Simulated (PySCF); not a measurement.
# MgAlCl₅, a complex of two parts: interaction energy, part 2 of 3

PySCF 2.14.0. Atoms count from 0, parts from 1. The steps go on from the part before.

## 5. Counterpoise and decomposition: 2.43 Å

What the job is given:

```
{"job": {"kind": "inter", "xc": "PBE0", "basis": "def2-SVPD", "disp": "d3bj"}, "charge": 0, "multiplicity": 1, "parts": [{"atoms": "0-3", "charge": 0, "multiplicity": 1}, {"atoms": "4-6", "charge": 0, "multiplicity": 1}]}
Cl    -0.438122     0.113049     2.338040
Al    -0.994448    -0.033333     0.347363
Cl    -0.448809     1.536797    -1.106724
Cl    -0.326376    -1.734429    -0.891020
Cl    -2.541002    -0.415545    -4.548330
Mg    -1.962187    -0.253855    -2.436190
Cl    -3.333318    -0.163933    -0.294556
```

With the program's defaults for keys left out, this is: PBE0-D3(BJ)/def2-SVPD interaction energy, counterpoise and uncorrected, gas phase.

Standard output:

```text
part 1, own basis, geometry of the cluster: E = -1622.1548480795 (as before)

part 2, own basis, geometry of the cluster: E = -1119.8471962777 (as before)

part 1, own basis, relaxed alone: E = -1622.1875142833 (as before)

part 2, own basis, relaxed alone: E = -1119.8772755872 (as before)

cluster
final grid: 82152 points
cycle   1  E = -2742.0976914571  dE = -8.766e-02  |g| = 2.636e-01  |ddm| = 2.850e+00
cycle   2  E = -2742.0964755752  dE =  1.216e-03  |g| = 2.807e-01  |ddm| = 7.999e-01
cycle   3  E = -2742.1206538595  dE = -2.418e-02  |g| = 2.763e-02  |ddm| = 4.324e-01
cycle   4  E = -2742.1208789521  dE = -2.251e-04  |g| = 7.959e-03  |ddm| = 6.268e-02
cycle   5  E = -2742.1208997149  dE = -2.076e-05  |g| = 2.585e-03  |ddm| = 2.122e-02
cycle   6  E = -2742.1209017691  dE = -2.054e-06  |g| = 4.052e-04  |ddm| = 5.329e-03
cycle   7  E = -2742.1209018236  dE = -5.448e-08  |g| = 1.292e-04  |ddm| = 8.936e-04
cycle   8  E = -2742.1209018286  dE = -4.976e-09  |g| = 1.760e-05  |ddm| = 2.224e-04
cycle   9  E = -2742.1209018287  dE = -9.732e-11  |g| = 7.211e-06  |ddm| = 4.507e-05
converged SCF energy = -2742.1209018287

part 1 in the basis of the cluster
final grid: 82152 points
cycle   1  E = -1622.1575910993  dE = -2.736e-03  |g| = 3.429e-03  |ddm| = 1.785e+00
cycle   2  E = -1622.1575949806  dE = -3.881e-06  |g| = 1.378e-03  |ddm| = 7.956e-02
cycle   3  E = -1622.1575952485  dE = -2.679e-07  |g| = 1.059e-03  |ddm| = 7.743e-03
cycle   4  E = -1622.1575956062  dE = -3.578e-07  |g| = 1.606e-04  |ddm| = 2.036e-03
cycle   5  E = -1622.1575956133  dE = -7.033e-09  |g| = 2.007e-05  |ddm| = 2.997e-04
cycle   6  E = -1622.1575956134  dE = -1.153e-10  |g| = 5.186e-06  |ddm| = 5.974e-05
converged SCF energy = -1622.1575956134

part 2 in the basis of the cluster
final grid: 82152 points
cycle   1  E = -1119.8503837093  dE = -3.184e-03  |g| = 5.169e-03  |ddm| = 1.662e+00
cycle   2  E = -1119.8503912592  dE = -7.550e-06  |g| = 3.826e-03  |ddm| = 1.082e-01
cycle   3  E = -1119.8503958400  dE = -4.581e-06  |g| = 1.028e-03  |ddm| = 1.378e-02
cycle   4  E = -1119.8503961504  dE = -3.105e-07  |g| = 3.141e-04  |ddm| = 4.589e-03
cycle   5  E = -1119.8503961778  dE = -2.734e-08  |g| = 4.561e-05  |ddm| = 6.330e-04
cycle   6  E = -1119.8503961783  dE = -5.534e-10  |g| = 1.960e-05  |ddm| = 1.126e-04
converged SCF energy = -1119.8503961783

Interaction energy (kcal/mol)
  counterpoise      -74.729
  uncorrected       -78.455
  dispersion part    -3.877
  deformation        39.362
  binding           -35.366

Decomposition of the uncorrected value (kcal/mol)
  electrostatic     -79.915
  Pauli              74.910
  orbital           -69.574
  dispersion         -3.877

Charge of each part in the cluster: -0.059 0.059
```

Wall time 39 s (1 thread of Arm Neoverse N1, shared host); peak memory 0.63 GiB.

In short: -74.73 kcal/mol with counterpoise, basis-set superposition error 3.73.

## 6. Counterpoise and decomposition: 2.10 Å

Same as in step 5 but for these lines:

```diff
@@ -5,4 +5,4 @@
 Cl    -0.326376    -1.734429    -0.891020
-Cl    -2.541002    -0.415545    -4.548330
-Mg    -1.962187    -0.253855    -2.436190
-Cl    -3.333318    -0.163933    -0.294556
+Cl    -2.222066    -0.397736    -4.460796
+Mg    -1.643250    -0.236046    -2.348656
+Cl    -3.014381    -0.146124    -0.207022
```

With the program's defaults for keys left out, this is: PBE0-D3(BJ)/def2-SVPD interaction energy, counterpoise and uncorrected, gas phase.

Standard output:

```text
part 1, own basis, geometry of the cluster: E = -1622.1548480795 (as before)

part 2, own basis, geometry of the cluster: E = -1119.8471962777 (as before)

part 1, own basis, relaxed alone: E = -1622.1875142833 (as before)

part 2, own basis, relaxed alone: E = -1119.8772755872 (as before)

cluster
final grid: 82152 points
cycle   1  E = -2742.0849917219  dE = -1.282e-01  |g| = 3.548e-01  |ddm| = 3.645e+00
cycle   2  E = -2742.0834247451  dE =  1.567e-03  |g| = 3.713e-01  |ddm| = 1.221e+00
cycle   3  E = -2742.1246101011  dE = -4.119e-02  |g| = 3.671e-02  |ddm| = 6.476e-01
cycle   4  E = -2742.1250045659  dE = -3.945e-04  |g| = 9.293e-03  |ddm| = 8.033e-02
cycle   5  E = -2742.1250309597  dE = -2.639e-05  |g| = 2.917e-03  |ddm| = 2.548e-02
cycle   6  E = -2742.1250334469  dE = -2.487e-06  |g| = 3.840e-04  |ddm| = 6.425e-03
cycle   7  E = -2742.1250334944  dE = -4.751e-08  |g| = 1.485e-04  |ddm| = 8.992e-04
cycle   8  E = -2742.1250335010  dE = -6.595e-09  |g| = 2.254e-05  |ddm| = 2.661e-04
cycle   9  E = -2742.1250335011  dE = -1.410e-10  |g| = 9.056e-06  |ddm| = 6.793e-05
converged SCF energy = -2742.1250335011

part 1 in the basis of the cluster
final grid: 82152 points
cycle   1  E = -1622.1583267194  dE = -3.465e-03  |g| = 4.391e-03  |ddm| = 2.158e+00
cycle   2  E = -1622.1583325353  dE = -5.816e-06  |g| = 1.643e-03  |ddm| = 1.003e-01
cycle   3  E = -1622.1583329465  dE = -4.111e-07  |g| = 1.204e-03  |ddm| = 9.881e-03
cycle   4  E = -1622.1583334004  dE = -4.540e-07  |g| = 2.260e-04  |ddm| = 2.554e-03
cycle   5  E = -1622.1583334147  dE = -1.428e-08  |g| = 3.497e-05  |ddm| = 4.872e-04
cycle   6  E = -1622.1583334151  dE = -3.361e-10  |g| = 8.528e-06  |ddm| = 9.277e-05
converged SCF energy = -1622.1583334151

part 2 in the basis of the cluster
final grid: 82152 points
cycle   1  E = -1119.8510018506  dE = -3.798e-03  |g| = 6.019e-03  |ddm| = 1.682e+00
cycle   2  E = -1119.8510112699  dE = -9.419e-06  |g| = 4.440e-03  |ddm| = 1.097e-01
cycle   3  E = -1119.8510174307  dE = -6.161e-06  |g| = 1.172e-03  |ddm| = 1.520e-02
cycle   4  E = -1119.8510178314  dE = -4.007e-07  |g| = 3.739e-04  |ddm| = 4.868e-03
cycle   5  E = -1119.8510178704  dE = -3.898e-08  |g| = 5.324e-05  |ddm| = 7.880e-04
cycle   6  E = -1119.8510178711  dE = -7.369e-10  |g| = 2.310e-05  |ddm| = 1.419e-04
converged SCF energy = -1119.8510178711

Interaction energy (kcal/mol)
  counterpoise      -76.821
  uncorrected       -81.393
  dispersion part    -4.229
  deformation        39.362
  binding           -37.459

Decomposition of the uncorrected value (kcal/mol)
  electrostatic    -140.854
  Pauli             169.235
  orbital          -105.544
  dispersion         -4.229

Charge of each part in the cluster: -0.057 0.057
```

Run time: 39 s. Hardware: 1 thread of Arm Neoverse N1, shared host; peak memory 0.63 GiB.

Counterpoise interaction energy: -76.82 kcal/mol.

## 7. Interaction energy: 2.76 Å

Same as in step 6 but for these lines:

```diff
@@ -5,4 +5,4 @@
 Cl    -0.326376    -1.734429    -0.891020
-Cl    -2.222066    -0.397736    -4.460796
-Mg    -1.643250    -0.236046    -2.348656
-Cl    -3.014381    -0.146124    -0.207022
+Cl    -2.859939    -0.433354    -4.635865
+Mg    -2.281123    -0.271664    -2.523725
+Cl    -3.652254    -0.181742    -0.382091
```

Level: PBE0-D3(BJ)/def2-SVPD interaction energy, counterpoise and uncorrected, gas phase.

Standard output:

```text
part 1, own basis, geometry of the cluster: E = -1622.1548480795 (as before)

part 2, own basis, geometry of the cluster: E = -1119.8471962777 (as before)

part 1, own basis, relaxed alone: E = -1622.1875142833 (as before)

part 2, own basis, relaxed alone: E = -1119.8772755872 (as before)

cluster
final grid: 82152 points
cycle   1  E = -2742.0812441858  dE = -5.752e-02  |g| = 1.930e-01  |ddm| = 2.358e+00
cycle   2  E = -2742.0806197648  dE =  6.244e-04  |g| = 2.071e-01  |ddm| = 5.538e-01
cycle   3  E = -2742.0941287273  dE = -1.351e-02  |g| = 2.253e-02  |ddm| = 3.060e-01
cycle   4  E = -2742.0942841240  dE = -1.554e-04  |g| = 6.207e-03  |ddm| = 4.947e-02
cycle   5  E = -2742.0942987215  dE = -1.460e-05  |g| = 2.062e-03  |ddm| = 1.741e-02
cycle   6  E = -2742.0943000765  dE = -1.355e-06  |g| = 3.811e-04  |ddm| = 3.983e-03
cycle   7  E = -2742.0943001246  dE = -4.814e-08  |g| = 1.178e-04  |ddm| = 8.373e-04
cycle   8  E = -2742.0943001288  dE = -4.180e-09  |g| = 1.671e-05  |ddm| = 2.028e-04
cycle   9  E = -2742.0943001289  dE = -8.458e-11  |g| = 7.759e-06  |ddm| = 4.061e-05
converged SCF energy = -2742.0943001289

part 1 in the basis of the cluster
final grid: 82152 points
cycle   1  E = -1622.1570429089  dE = -2.202e-03  |g| = 2.782e-03  |ddm| = 1.445e+00
cycle   2  E = -1622.1570455973  dE = -2.688e-06  |g| = 1.262e-03  |ddm| = 6.271e-02
cycle   3  E = -1622.1570458581  dE = -2.608e-07  |g| = 9.114e-04  |ddm| = 6.264e-03
cycle   4  E = -1622.1570461237  dE = -2.656e-07  |g| = 1.230e-04  |ddm| = 1.650e-03
cycle   5  E = -1622.1570461278  dE = -4.148e-09  |g| = 1.280e-05  |ddm| = 2.114e-04
cycle   6  E = -1622.1570461279  dE = -4.093e-11  |g| = 3.615e-06  |ddm| = 4.243e-05
converged SCF energy = -1622.1570461279

part 2 in the basis of the cluster
final grid: 82152 points
cycle   1  E = -1119.8497157270  dE = -2.516e-03  |g| = 4.269e-03  |ddm| = 1.554e+00
cycle   2  E = -1119.8497210382  dE = -5.311e-06  |g| = 3.352e-03  |ddm| = 9.910e-02
cycle   3  E = -1119.8497246243  dE = -3.586e-06  |g| = 8.035e-04  |ddm| = 1.161e-02
cycle   4  E = -1119.8497248102  dE = -1.859e-07  |g| = 2.600e-04  |ddm| = 4.135e-03
cycle   5  E = -1119.8497248290  dE = -1.878e-08  |g| = 3.914e-05  |ddm| = 5.479e-04
cycle   6  E = -1119.8497248294  dE = -4.193e-10  |g| = 1.526e-05  |ddm| = 9.029e-05
converged SCF energy = -1119.8497248294

Interaction energy (kcal/mol)
  counterpoise      -58.417
  uncorrected       -61.386
  dispersion part    -3.492
  deformation        39.362
  binding           -19.054

Decomposition of the uncorrected value (kcal/mol)
  electrostatic     -46.363
  Pauli              32.758
  orbital           -44.289
  dispersion         -3.492

Charge of each part in the cluster: -0.051 0.051
```

It took 37 s on 1 thread of Arm Neoverse N1, shared host; peak memory 0.63 GiB.

Counterpoise interaction energy: -58.42 kcal/mol.

## 8. Counterpoise and decomposition: 1.99 Å

Same as in step 7 but for these lines:

```diff
@@ -5,4 +5,4 @@
 Cl    -0.326376    -1.734429    -0.891020
-Cl    -2.859939    -0.433354    -4.635865
-Mg    -2.281123    -0.271664    -2.523725
-Cl    -3.652254    -0.181742    -0.382091
+Cl    -2.115754    -0.391799    -4.431618
+Mg    -1.536938    -0.230109    -2.319478
+Cl    -2.908068    -0.140187    -0.177844
```

With the program's defaults for keys left out, this is: PBE0-D3(BJ)/def2-SVPD interaction energy, counterpoise and uncorrected, gas phase.

Standard output:

```text
part 1, own basis, geometry of the cluster: E = -1622.1548480795 (as before)

part 2, own basis, geometry of the cluster
coarse grid: 4872 points
cycle   1  E = -1119.6759270630  dE = -4.025e-02  |g| = 4.044e-01  |ddm| = 1.919e+00
cycle   2  E = -1119.6235937992  dE =  5.233e-02  |g| = 5.896e-01  |ddm| = 1.581e+00
cycle   3  E = -1119.7403611519  dE = -1.168e-01  |g| = 3.426e-02  |ddm| = 8.937e-01
cycle   4  E = -1119.7406177029  dE = -2.566e-04  |g| = 2.188e-02  |ddm| = 7.753e-02
cycle   5  E = -1119.7407612402  dE = -1.435e-04  |g| = 2.031e-03  |ddm| = 2.940e-02
cycle   6  E = -1119.7407626709  dE = -1.431e-06  |g| = 7.364e-04  |ddm| = 3.890e-03
final grid: 35024 points
cycle   7  E = -1119.8471952210  dE = -4.229e-06  |g| = 1.878e-03  |ddm| = 8.750e-03
cycle   8  E = -1119.8471948282  dE =  3.928e-07  |g| = 2.181e-03  |ddm| = 5.837e-03
cycle   9  E = -1119.8471963272  dE = -1.499e-06  |g| = 9.758e-05  |ddm| = 3.090e-03
cycle  10  E = -1119.8471963297  dE = -2.490e-09  |g| = 4.249e-05  |ddm| = 1.583e-04
cycle  11  E = -1119.8471963303  dE = -5.584e-10  |g| = 7.907e-06  |ddm| = 6.388e-05
converged SCF energy = -1119.8471963303

part 1, own basis, relaxed alone: E = -1622.1875142833 (as before)

part 2, own basis, relaxed alone: E = -1119.8772755872 (as before)

cluster
final grid: 82152 points
cycle   1  E = -2742.0639032988  dE = -1.432e-01  |g| = 3.917e-01  |ddm| = 3.986e+00
cycle   2  E = -2742.0619955515  dE =  1.908e-03  |g| = 4.083e-01  |ddm| = 1.447e+00
cycle   3  E = -2742.1113728932  dE = -4.938e-02  |g| = 4.096e-02  |ddm| = 7.566e-01
cycle   4  E = -2742.1118652023  dE = -4.923e-04  |g| = 9.562e-03  |ddm| = 8.782e-02
cycle   5  E = -2742.1118926843  dE = -2.748e-05  |g| = 3.036e-03  |ddm| = 2.682e-02
cycle   6  E = -2742.1118953346  dE = -2.650e-06  |g| = 3.819e-04  |ddm| = 6.753e-03
cycle   7  E = -2742.1118953803  dE = -4.571e-08  |g| = 1.606e-04  |ddm| = 9.230e-04
cycle   8  E = -2742.1118953881  dE = -7.737e-09  |g| = 2.416e-05  |ddm| = 2.969e-04
cycle   9  E = -2742.1118953882  dE = -1.601e-10  |g| = 9.444e-06  |ddm| = 7.832e-05
converged SCF energy = -2742.1118953882

part 1 in the basis of the cluster
final grid: 82152 points
cycle   1  E = -1622.1586005213  dE = -3.747e-03  |g| = 4.735e-03  |ddm| = 2.274e+00
cycle   2  E = -1622.1586070649  dE = -6.544e-06  |g| = 1.801e-03  |ddm| = 1.074e-01
cycle   3  E = -1622.1586075969  dE = -5.320e-07  |g| = 1.265e-03  |ddm| = 1.089e-02
cycle   4  E = -1622.1586080945  dE = -4.976e-07  |g| = 2.518e-04  |ddm| = 2.775e-03
cycle   5  E = -1622.1586081124  dE = -1.785e-08  |g| = 3.983e-05  |ddm| = 5.647e-04
cycle   6  E = -1622.1586081128  dE = -4.395e-10  |g| = 9.749e-06  |ddm| = 1.064e-04
converged SCF energy = -1622.1586081128

part 2 in the basis of the cluster
final grid: 82152 points
cycle   1  E = -1119.8511949515  dE = -3.989e-03  |g| = 6.316e-03  |ddm| = 1.675e+00
cycle   2  E = -1119.8512049040  dE = -9.952e-06  |g| = 4.693e-03  |ddm| = 1.087e-01
cycle   3  E = -1119.8512118057  dE = -6.902e-06  |g| = 1.215e-03  |ddm| = 1.565e-02
cycle   4  E = -1119.8512122334  dE = -4.278e-07  |g| = 3.954e-04  |ddm| = 4.921e-03
cycle   5  E = -1119.8512122770  dE = -4.360e-08  |g| = 5.624e-05  |ddm| = 8.505e-04
cycle   6  E = -1119.8512122779  dE = -8.104e-10  |g| = 2.410e-05  |ddm| = 1.535e-04
converged SCF energy = -1119.8512122779

Interaction energy (kcal/mol)
  counterpoise      -68.391
  uncorrected       -73.261
  dispersion part    -4.338
  deformation        39.362
  binding           -29.028

Decomposition of the uncorrected value (kcal/mol)
  electrostatic    -170.096
  Pauli             221.152
  orbital          -119.979
  dispersion         -4.338

Charge of each part in the cluster: -0.053 0.053
```

It took 40 s on 1 thread of Arm Neoverse N1, shared host; peak memory 0.63 GiB.

Counterpoise interaction energy: -68.39 kcal/mol.

## 9. Interaction energy: 3.31 Å

Same as in step 8 but for these lines:

```diff
@@ -5,4 +5,4 @@
 Cl    -0.326376    -1.734429    -0.891020
-Cl    -2.115754    -0.391799    -4.431618
-Mg    -1.536938    -0.230109    -2.319478
-Cl    -2.908068    -0.140187    -0.177844
+Cl    -3.391500    -0.463036    -4.781756
+Mg    -2.812684    -0.301346    -2.669616
+Cl    -4.183815    -0.211424    -0.527982
```

With the program's defaults for keys left out, this is: PBE0-D3(BJ)/def2-SVPD interaction energy, counterpoise and uncorrected, gas phase.

Standard output:

```text
part 1, own basis, geometry of the cluster: E = -1622.1548480795 (as before)

part 2, own basis, geometry of the cluster: E = -1119.8471963303 (as before)

part 1, own basis, relaxed alone: E = -1622.1875142833 (as before)

part 2, own basis, relaxed alone: E = -1119.8772755872 (as before)

cluster
final grid: 82152 points
cycle   1  E = -2742.0480027503  dE = -2.662e-02  |g| = 1.117e-01  |ddm| = 1.739e+00
cycle   2  E = -2742.0483468573  dE = -3.441e-04  |g| = 1.153e-01  |ddm| = 3.080e-01
cycle   3  E = -2742.0526310784  dE = -4.284e-03  |g| = 1.584e-02  |ddm| = 1.632e-01
cycle   4  E = -2742.0527127563  dE = -8.168e-05  |g| = 3.880e-03  |ddm| = 3.143e-02
cycle   5  E = -2742.0527204779  dE = -7.722e-06  |g| = 1.184e-03  |ddm| = 1.293e-02
cycle   6  E = -2742.0527209360  dE = -4.582e-07  |g| = 2.512e-04  |ddm| = 2.198e-03
cycle   7  E = -2742.0527209572  dE = -2.114e-08  |g| = 8.307e-05  |ddm| = 5.769e-04
cycle   8  E = -2742.0527209593  dE = -2.118e-09  |g| = 1.315e-05  |ddm| = 1.478e-04
cycle   9  E = -2742.0527209593  dE = -5.912e-11  |g| = 6.248e-06  |ddm| = 3.182e-05
converged SCF energy = -2742.0527209593

part 1 in the basis of the cluster
final grid: 82152 points
cycle   1  E = -1622.1564462725  dE = -1.596e-03  |g| = 2.139e-03  |ddm| = 1.048e+00
cycle   2  E = -1622.1564479142  dE = -1.642e-06  |g| = 1.090e-03  |ddm| = 4.342e-02
cycle   3  E = -1622.1564481443  dE = -2.300e-07  |g| = 7.036e-04  |ddm| = 4.419e-03
cycle   4  E = -1622.1564483015  dE = -1.572e-07  |g| = 9.106e-05  |ddm| = 1.225e-03
cycle   5  E = -1622.1564483038  dE = -2.358e-09  |g| = 1.156e-05  |ddm| = 1.525e-04
cycle   6  E = -1622.1564483039  dE = -3.638e-11  |g| = 3.368e-06  |ddm| = 3.249e-05
converged SCF energy = -1622.1564483039

part 2 in the basis of the cluster
final grid: 82152 points
cycle   1  E = -1119.8488764742  dE = -1.680e-03  |g| = 3.205e-03  |ddm| = 1.152e+00
cycle   2  E = -1119.8488796933  dE = -3.219e-06  |g| = 2.498e-03  |ddm| = 6.487e-02
cycle   3  E = -1119.8488816759  dE = -1.983e-06  |g| = 6.215e-04  |ddm| = 6.907e-03
cycle   4  E = -1119.8488817880  dE = -1.120e-07  |g| = 1.936e-04  |ddm| = 2.501e-03
cycle   5  E = -1119.8488817986  dE = -1.060e-08  |g| = 2.912e-05  |ddm| = 3.332e-04
cycle   6  E = -1119.8488817988  dE = -2.299e-10  |g| = 1.048e-05  |ddm| = 5.954e-05
converged SCF energy = -1119.8488817988

Interaction energy (kcal/mol)
  counterpoise      -32.551
  uncorrected       -34.611
  dispersion part    -2.812
  deformation        39.362
  binding             6.812

Decomposition of the uncorrected value (kcal/mol)
  electrostatic     -20.095
  Pauli               7.963
  orbital           -19.667
  dispersion         -2.812

Charge of each part in the cluster: -0.031 0.031
```

It took 36 s on 1 thread of Arm Neoverse N1, shared host; peak memory 0.63 GiB.

Counterpoise interaction energy: -32.55 kcal/mol.

[end of part 2 of 3]
